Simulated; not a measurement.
**TiSi8Mo3: properties of a relaxed candidate**

This session takes a relaxed cell of TiSi8Mo3 and sets out to compute bands, density of states and charges, tighten the relaxation and compute its phonons.

Method: DFT PBE, scalar-relativistic, plane waves, PAW.

2 further runs of the same task are left out: 1 that didn't finish, 1 set aside as unsound or not needed.

### Step 1. The structure to begin with

It takes space group P4/mmm (No. 123, tetragonal). Conventional cell: a = 4.551 Å, b = 4.551 Å, c = 7.948 Å, α = 90.00°, β = 90.00°, γ = 90.00°. Ti (site symmetry 4/mmm) has 10 Si at 2.63 to 2.64 Å as nearest neighbours. Si (site symmetry 2mm) is surrounded by 3 Mo at 2.63 to 2.65 Å and 2 Ti at 2.63 Å and 5 Si at 2.63 to 2.65 Å. Si (site symmetry 4mm) is surrounded by 5 Si at 2.63 to 2.66 Å and 4 Mo at 2.64 Å and 1 Ti at 2.64 Å. Si (site symmetry 4mm) has 5 Si at 2.61 to 2.65 Å and 5 Mo at 2.62 to 2.67 Å as nearest neighbours. Mo (site symmetry mmm) is surrounded by 10 Si at 2.62 to 2.65 Å. Around Mo (site symmetry 4/mmm) lie 10 Si at 2.63 to 2.67 Å.

As a file:

```cif
data_structure
_symmetry_space_group_name_H-M 'P 1'
_symmetry_Int_Tables_number 1
_cell_length_a 4.5510
_cell_length_b 4.5510
_cell_length_c 7.9483
_cell_angle_alpha 90.000
_cell_angle_beta 90.000
_cell_angle_gamma 90.000
_cell_volume 164.62
loop_
_atom_site_label
_atom_site_type_symbol
_atom_site_fract_x
_atom_site_fract_y
_atom_site_fract_z
_atom_site_occupancy
Ti1 Ti 0.00000 0.00000 0.50000 1
Si1 Si 0.00000 0.50000 0.33398 1
Si2 Si 0.00000 0.00000 0.83264 1
Si3 Si 0.50000 0.50000 0.83583 1
Si4 Si 0.50000 0.00000 0.33398 1
Si5 Si 0.00000 0.50000 0.66602 1
Si6 Si 0.00000 0.00000 0.16736 1
Si7 Si 0.50000 0.50000 0.16417 1
Si8 Si 0.50000 0.00000 0.66602 1
Mo1 Mo 0.00000 0.50000 0.00000 1
Mo2 Mo 0.50000 0.50000 0.50000 1
Mo3 Mo 0.50000 0.00000 0.00000 1
```

It is the end of an earlier relaxation with the same method, from a generated guess; it needn't be the stable form of this composition. At a tolerance of 0.05 Å it has space group P4/mmm (No. 123); it has 13.72 Å³/atom, an uncorrected energy of -0.47 eV/atom over the elements.

### Step 2. Electronic structure at the relaxed geometry

File input.yaml:

```yaml
crystal:
  lattice:
    - [4.5509670768, 0.0, 0.0]
    - [0.0, 4.5509670768, 0.0]
    - [0.0, 0.0, 7.9482995426]
  atoms:
    - { symbol: Ti, position: [0.0, 0.0, 0.5] }
    - { symbol: Si, position: [0.0, 0.5, 0.3339812753] }
    - { symbol: Si, position: [0.0, 0.0, 0.8326392235] }
    - { symbol: Si, position: [0.5, 0.5, 0.8358331886] }
    - { symbol: Si, position: [0.5, 0.0, 0.3339812753] }
    - { symbol: Si, position: [0.0, 0.5, 0.6660187247] }
    - { symbol: Si, position: [0.0, 0.0, 0.1673607765] }
    - { symbol: Si, position: [0.5, 0.5, 0.1641668114] }
    - { symbol: Si, position: [0.5, 0.0, 0.6660187247] }
    - { symbol: Mo, position: [0.0, 0.5, 0.0] }
    - { symbol: Mo, position: [0.5, 0.5, 0.5] }
    - { symbol: Mo, position: [0.5, 0.0, 0.0] }
basis:
  ecutwfc: 420
kpoints:
  mp_grid: { grid: [8, 8, 6] }
  band_path:
    path:
      - [[0.0, 0.0, 0.0], [0.0, 0.5, 0.0], [0.5, 0.5, 0.0], [0.0, 0.0, 0.0], [0.0, 0.0, 0.5], [0.0, 0.5, 0.5], [0.5, 0.5, 0.5], [0.0, 0.0, 0.5]]
      - [[0.0, 0.5, 0.0], [0.0, 0.5, 0.5]]
      - [[0.5, 0.5, 0.0], [0.5, 0.5, 0.5]]
    npoints: 10
hamiltonian:
  xc: pbe
scf:
  occupations: { method: gaussian, width: 0.1 }
  n_extra_bands: 30
output:
  forces: true
  stress: true
  eigenvalues: true
  populations: true
  dos: { projected: true, de: 0.02, nscf_kmesh: { grid: [10, 10, 8] } }
  bader: false
  write_density: true
  write_potential: true
  elf: true
  volumetric_format: npy
```

Command:

```sh
$ dft run input.yaml --threads 1 --pin off --max-ram 2560MiB --backend cpu --events-out ev --progress --plain --runs-dir out
```

The program printed:

```text
Warning: RAYON_NUM_THREADS=1 ignored (pool sized by the plan → 1); use --threads N
scf.n_extra_bands = 30 over 43 filled bands (N_el = 86.0): the run solves 73 bands
Engine: dft, x86_64-unknown-linux-gnu
Pseudopotentials: kind: paw
Pseudopotential: Ti, paw, valence charge 12, recommended cutoff 420 eV (normal), Ti.paw
Pseudopotential: Si, paw, valence charge 4, recommended cutoff 420 eV (normal), Si.paw
Pseudopotential: Mo, paw, valence charge 14, recommended cutoff 420 eV (normal), Mo.paw
Functional definition: PBE
  parameter kappa = 0.804
  parameter beta = 0.06672455060314922
  exchange = pbe_x(kappa = kappa, mu = beta*pi^2/3)
  correlation = pbe_c(beta = beta)
Crystal: 12 atoms, lattice volume = 164.620 Å³
Basis set: ecut = 420 eV, 3235 PW (Γ), exchange–correlation on 64×64×108 points (8 copies of the dense FFT grid, shifted against one another)
Bands: 73, of which v1, the nominal top of the filled ones, is band 43 counted from 1 (42 counted from 0)
Symmetry: 16 space group operations
Space group: P4/mmm (ITA 123), of the structure as read, at distance tolerance 5.5e-5 Å
k-points: 60 of 384
Non-local potential: Ti, projectors of the file, l = 0: 3, l = 1: 2, l = 2: 3, l = 3: 1
Non-local potential: Si, projectors of the file, l = 0: 2, l = 1: 2, l = 2: 2
Non-local potential: Mo, projectors of the file, l = 0: 3, l = 1: 2, l = 2: 2, l = 3: 1
PAW form: soft (Blöchl's): semilocal exchange-correlation on the pseudo side does not see the compensation charge
PAW one-centre angular grid: Ti, 590 points (default); XC on 64 Gauss nodes
PAW one-centre angular grid: Si, 110 points (default); XC on 64 Gauss nodes
PAW one-centre angular grid: Mo, 590 points (default); XC on 64 Gauss nodes
Initial density: superposition of atomic densities (neutral atoms: chi_scale 0, normalization atom), corrected by the library's trained network
Initial wavefunctions: pseudopotential atomic-orbital guess
Functional: x = pbe(κ = 0.804, μ = 0.2195149727645171), c = pbe(β = 0.06672455060314922)
SCF iter   1: F=—  HF=-22459.849477 eV  |F-HF|=—  |Δ(HF+E_count)|=         —  Δρ=6.68e-3  dr2=1.03e-1  ethr=1.77e-3  ⟨swp⟩=5.5  Hψ=17849  notcnv=0  defer=424
preconditioner: auto → Kerker (q_TF=auto, 2.448 Å⁻¹)  [metal: Δε(μ)=0.007 eV  Ē_g=9.283 eV  σ=0.100 eV  W_gap=0.04  n_scr=38 (ndim 8)  ℏωp=21.3 eV  f_vac=0.000  D(μ)=2.76/eV (n_scr^D=16)]
SCF iter   2: F=—  HF=-22459.841087 eV  |F-HF|=—  |Δ(HF+E_count)|=   8.39e-3  Δρ=3.87e-3  dr2=4.25e-2  ethr=1.20e-4  ⟨swp⟩=1.0  Hψ=5040  notcnv=0  defer=550
SCF iter   3: F=—  HF=-22459.834935 eV  |F-HF|=—  |Δ(HF+E_count)|=   6.15e-3  Δρ=4.07e-4  dr2=5.78e-4  ethr=4.95e-5  ⟨swp⟩=2.0  Hψ=4192  notcnv=0  defer=550
SCF iter   4: F=—  HF=-22459.834885 eV  |F-HF|=—  |Δ(HF+E_count)|=   4.97e-5  Δρ=8.81e-5  dr2=7.07e-5  ethr=6.73e-7  ⟨swp⟩=2.0  Hψ=4490  notcnv=0  defer=550
SCF iter   5: F=—  HF=-22459.834884 eV  |F-HF|=—  |Δ(HF+E_count)|=   1.31e-6  Δρ=2.10e-5  dr2=2.66e-6  ethr=8.22e-8  ⟨swp⟩=2.0  Hψ=3978  notcnv=0  defer=550
SCF iter   6: F=—  HF=-22459.834884 eV  |F-HF|=—  |Δ(HF+E_count)|=   2.17e-7  Δρ=6.15e-6  dr2=1.38e-7  ethr=3.09e-9  ⟨swp⟩=2.0  Hψ=4245  notcnv=0  defer=552
SCF iter   7: F=-22459.834884 eV  HF=-22459.834884 eV  |F-HF|=2.70e-9  |Δ(HF+E_count)|=   1.61e-8  Δρ=9.93e-7  dr2=3.42e-9  ethr=1.16e-10  ⟨swp⟩=15.8  Hψ=30445  notcnv=0
SCF 1 converged in 7 iterations: F = -22459.834884 eV  dr2 = 3.42e-9
NSCF: frozen V_eff on 93 k-points
NSCF: frozen V_eff on 105 k-points
SCF converged after 7 iterations
Free energy (F): -22459.834884 eV
Harris-Foulkes:  -22459.834884 eV  (|F-HF|=2.70e-9)
Internal energy: -22459.820530 eV  (E = F + TS)
E sigma→0 (E₀):  -22459.827707 eV
Entropy (-TS):   -0.014354 eV (-1.196 meV/atom)
Fermi energy:    14.667368 eV
--- Per-component energies (eV) ---
  E_band       = -271.000744
  E_kinetic    = 1948.071248
  E_local      = -4510.977652  (includes V_loc(G=0)·N_el)
  E_nonlocal   = 635.699695
  E_hartree    = 1741.577471
  E_xc         = -1105.227903
  E_vxc        = -1204.628286  (∫ρ·V_xc dr)
  E_paw        = -14752.933805  (= ΣΔE_a)
  E_vpaw       = -622.321076  (= ΣTr[D̂ρ^β])
  E_aug_tail   = 0.000302  (compensation charges beyond the density's cutoff)
  E_ewald      = -6416.029886
  E_smearing   = -0.014354  (= −TS)
  E_closure    = 0.000000  (closes the sum)
  Σ components = -22459.834884   (vs F -22459.834884, Δ=0.00e0)
--- Forces (eV/Å), atoms counted from 1 ---
  atom   1  Ti     0.00000000     0.00000000     0.00000000
  atom   2  Si    -0.00000000     0.00000000    -0.00527873
  atom   3  Si     0.00000000     0.00000000    -0.00081119
  atom   4  Si    -0.00000000     0.00000000    -0.00104815
  atom   5  Si     0.00000000     0.00000000    -0.00527873
  atom   6  Si     0.00000000     0.00000000     0.00527873
  atom   7  Si    -0.00000000     0.00000000     0.00081119
  atom   8  Si     0.00000000     0.00000000     0.00104815
  atom   9  Si    -0.00000000     0.00000000     0.00527873
  atom  10  Mo     0.00000000    -0.00000000     0.00000000
  atom  11  Mo    -0.00000000    -0.00000000    -0.00000000
  atom  12  Mo     0.00000000    -0.00000000    -0.00000000
  max |Σ_I F_I| component: 3.47e-18 eV/Å
--- Stress (GPa, compression-positive) ---
        0.019273      -0.000000      -0.000000
       -0.000000       0.019273      -0.000000
       -0.000000      -0.000000       0.007074
  P = ⅓ Tr σ = 0.0152 GPa (0.152 kbar)
--- Band table (eV; the first three rows and the last of 60) ---
  k-point 0: bands = ["-45.9187", "-45.9134", "-45.8805", "-41.3103", "-20.1679", "-20.1679", "-20.0869", "-20.0607", "-20.0607", "-20.0602", "-20.0074", "-19.9673", "-19.9673", "-17.6814", "-17.6401", "-17.6401", "1.7897", "3.5229", "5.1648", "6.0073", "6.4429", "8.6096", "8.6096", "8.9557", "9.4428", "9.4428", "9.7586", "9.8364", "10.7406", "10.8974", "11.4472", "11.6741", "12.1232", "12.1232", "12.7141", "12.7831", "12.7831", "13.1604", "13.7661", "13.7661", "14.5804", "14.5804", "14.8775", "14.8775", "15.3333", "16.1721", "17.1285", "17.5722", "17.7919", "17.8246", "17.8392", "18.0343", "18.0592", "18.2187", "18.2187", "18.3319", "18.5663", "18.5663", "18.9111", "19.5809", "19.7572", "19.7572", "19.8271", "19.8271", "19.8713", "20.0520", "20.1570", "20.8900", "22.6087", "22.6719", "23.2076", "23.7428", "23.7428"]
  k-point 1: bands = ["-45.9187", "-45.9134", "-45.8805", "-41.3103", "-20.1679", "-20.1679", "-20.0864", "-20.0607", "-20.0607", "-20.0607", "-20.0074", "-19.9673", "-19.9673", "-17.6814", "-17.6401", "-17.6401", "1.8589", "3.2785", "5.4859", "6.0261", "6.4709", "8.5921", "8.6475", "8.6475", "9.3735", "9.3735", "9.4764", "9.5160", "11.2293", "11.2382", "11.6835", "11.8141", "12.2342", "12.2342", "12.6953", "12.8079", "12.8079", "13.1906", "13.6704", "13.6704", "14.1953", "14.1953", "15.3341", "15.3709", "15.3709", "16.1560", "16.7569", "16.8373", "17.1285", "17.5252", "17.7896", "18.1629", "18.1629", "18.3326", "18.3326", "18.4630", "18.5328", "18.6134", "18.6425", "19.4801", "19.6135", "19.6135", "20.0844", "20.1880", "20.2015", "20.2015", "20.6256", "20.7028", "22.9894", "22.9995", "23.2896", "23.2896", "23.4911"]
  k-point 2: bands = ["-45.9187", "-45.9134", "-45.8805", "-41.3103", "-20.1679", "-20.1679", "-20.0854", "-20.0618", "-20.0607", "-20.0607", "-20.0074", "-19.9673", "-19.9673", "-17.6814", "-17.6401", "-17.6401", "2.0617", "2.8280", "6.0293", "6.2011", "6.5315", "7.8486", "8.7504", "8.7504", "9.0567", "9.1779", "9.2120", "9.2120", "11.7032", "11.8698", "11.9840", "12.4427", "12.5260", "12.5260", "12.6573", "12.8638", "12.8638", "13.2277", "13.3530", "13.3530", "13.9076", "13.9076", "15.3357", "15.6941", "15.9370", "16.0438", "16.0438", "16.2184", "17.0056", "17.1285", "17.4992", "17.4992", "17.5162", "17.7865", "18.5523", "18.5523", "18.8315", "18.9726", "19.0422", "19.2817", "19.2817", "20.0357", "20.1409", "20.2398", "20.2674", "20.8747", "20.8747", "21.0559", "22.4426", "22.4426", "23.9349", "24.0367", "24.3967"]
  k-point 59: bands = ["-45.9184", "-45.8967", "-45.8967", "-41.3101", "-20.2081", "-20.2000", "-20.0828", "-20.0696", "-20.0696", "-20.0328", "-20.0328", "-19.9474", "-19.9412", "-17.6801", "-17.6436", "-17.6436", "5.5289", "5.5690", "5.5819", "5.6182", "5.6182", "5.6637", "5.6637", "5.6716", "10.2340", "10.2340", "10.3220", "10.5057", "10.5163", "10.5475", "10.6125", "10.6125", "12.4307", "12.4307", "12.5522", "12.6118", "12.6118", "12.6679", "13.3448", "13.8304", "14.4127", "14.7616", "15.2686", "15.2686", "17.1100", "17.1100", "17.5191", "17.7390", "18.0869", "18.0869", "18.1133", "18.2405", "18.8172", "18.8304", "18.8527", "18.8527", "19.1238", "19.1419", "19.1419", "19.2512", "20.4784", "20.5095", "20.6145", "20.6145", "20.9466", "21.0681", "21.0681", "21.1740", "21.9138", "21.9327", "21.9688", "21.9688", "24.2942"]
--- Löwdin populations: 12 sites ---
  site symbol       q [e]
     0     Ti     11.6280
     1     Si      3.9719
     2     Si      3.9068
     3     Si      3.8811
     4     Si      3.9719
     5     Si      3.9719
     6     Si      3.9068
     7     Si      3.8811
     8     Si      3.9719
     9     Mo     14.0229
    10     Mo     14.0143
    11     Mo     14.0229
  spilling = 0.009868 (of n_electrons = 86.000000)
```

Wall time 3.4 min (1 thread of AMD EPYC (Zen 3), shared host); peak memory 1 GiB.

Per atom:

| atom | Löwdin electrons |
| --- | --- |
| Ti1 | 11.63 |
| Si2 | 3.97 |
| Si3 | 3.91 |
| Si4 | 3.88 |
| Si5 | 3.97 |
| Si6 | 3.97 |
| Si7 | 3.91 |
| Si8 | 3.88 |
| Si9 | 3.97 |
| Mo10 | 14.02 |
| Mo11 | 14.01 |
| Mo12 | 14.02 |

The Löwdin counts miss 0.85 of the 86 electrons, which the atomic orbitals do not span, so they are no charges.

From bands.tsv, the levels nearest the Fermi level at the path's corners, in eV from the Fermi level:

```tsv
point	band 39	band 40	band 41	band 42	band 43	band 44	band 45	band 46
Γ	-0.90	-0.90	-0.09	-0.09	0.21	0.21	0.67	1.50
X	-1.44	-1.30	-0.84	-0.58	-0.44	0.10	0.60	1.26
M	-1.87	-0.50	-0.43	-0.40	0.48	0.48	2.10	2.10
Γ	-0.90	-0.90	-0.09	-0.09	0.21	0.21	0.67	1.50
Z	-1.72	-1.47	-0.84	-0.84	0.55	0.67	0.88	1.53
R	-1.92	-1.84	-1.42	-1.37	-1.21	-0.54	1.72	1.80
A	-1.32	-0.84	-0.26	0.09	0.60	0.60	2.44	2.44
Z	-1.72	-1.47	-0.84	-0.84	0.55	0.67	0.88	1.53
X	-1.44	-1.30	-0.84	-0.58	-0.44	0.10	0.60	1.26
R	-1.92	-1.84	-1.42	-1.37	-1.21	-0.54	1.72	1.80
M	-1.87	-0.50	-0.43	-0.40	0.48	0.48	2.10	2.10
A	-1.32	-0.84	-0.26	0.09	0.60	0.60	2.44	2.44
```

States per cell in windows of 1 eV, from dos.tsv and pdos.tsv (zero at the Fermi level):

```
from  to  total  Ti 3d  Si 3s  Si 3p  Mo 4d
  -8  -7   3.01   0.08   1.24   1.00   0.56
  -7  -6   2.11   0.08   0.66   0.84   0.46
  -6  -5   4.33   0.11   0.29   2.82   0.87
  -5  -4   3.85   0.11   0.45   2.27   0.85
  -4  -3   4.99   0.17   0.64   1.98   1.85
  -3  -2   8.94   0.34   0.63   3.27   4.28
  -2  -1  11.73   0.95   0.42   4.56   5.32
  -1   0   4.78   1.29   0.21   1.32   1.80
   0   1   2.87   0.69   0.16   0.59   1.33
   1   2   4.28   0.54   0.54   1.13   1.85
   2   3   9.24   1.76   1.37   2.06   3.48
   3   4   7.56   1.26   0.96   2.17   1.79
   4   5   8.53   1.07   0.97   2.96   1.43
   5   6   6.91   0.50   0.63   2.93   0.85
```

A further 42 or so states lie below the table's range.

Density in a lattice plane of the grid's cell (edges 4.55 and 7.95 Å, at 0.000 of the third edge), which holds Ti and Si and Mo.

Values in e/Å³, 12 rows by 6 columns:
```
 0.34  0.39  0.75  3.03  0.75  0.39
 0.06  0.40  0.31  0.39  0.31  0.40
 0.42  0.38  0.38  0.42  0.38  0.38
 0.32  0.28  0.39  0.07  0.39  0.28
 2.77  0.44  0.37  0.35  0.37  0.44
10.22  1.63  0.26  0.31  0.26  1.63
 2.77  0.44  0.37  0.35  0.37  0.44
 0.32  0.28  0.39  0.07  0.39  0.28
 0.42  0.38  0.38  0.42  0.38  0.38
 0.06  0.40  0.31  0.39  0.31  0.40
 0.34  0.39  0.75  3.03  0.75  0.39
 0.30  0.29  2.22  6.39  2.22  0.29
```
Columns run along the first of these edges and rows up along the second, over one cell in 6 and 12 even steps from the bottom left corner. Atoms in the plane (fractional): Ti at (0.00, 0.50), Si at (0.00, 0.83), Si at (0.50, 0.33), Si at (0.00, 0.17), Si at (0.50, 0.67), Mo at (0.50, 0.00).

ELF in the same plane.

Values, 12 rows by 6 columns:
```
0.37 0.66 0.34 0.64 0.34 0.66
0.52 0.62 0.48 0.41 0.48 0.62
0.67 0.71 0.69 0.64 0.69 0.71
0.45 0.51 0.63 0.46 0.63 0.51
0.55 0.18 0.67 0.40 0.67 0.18
0.00 0.50 0.39 0.48 0.39 0.50
0.55 0.18 0.67 0.40 0.67 0.18
0.45 0.51 0.63 0.46 0.63 0.51
0.67 0.71 0.69 0.64 0.69 0.71
0.52 0.62 0.48 0.41 0.48 0.62
0.37 0.66 0.34 0.64 0.34 0.66
0.45 0.37 0.60 0.29 0.60 0.37
```
Columns run along the first of these edges and rows up along the second, over one cell in 6 and 12 even steps from the bottom left corner. Atoms in the plane (fractional): Ti at (0.00, 0.50), Si at (0.00, 0.83), Si at (0.50, 0.33), Si at (0.00, 0.17), Si at (0.50, 0.67), Mo at (0.50, 0.00).

Both are smooth fields of the valence electrons: close to the nuclei they are not physical.

Maxima of ELF outside the ion cores: 0.80 on the Si–Ti line, 0.9 Å from Si; 0.79 on the Si–Mo line, 0.9 Å from Si; 0.69 beside Si, off the lines to its neighbours, 1.0 Å from Si.

(Part 1 of 3 ends here.)
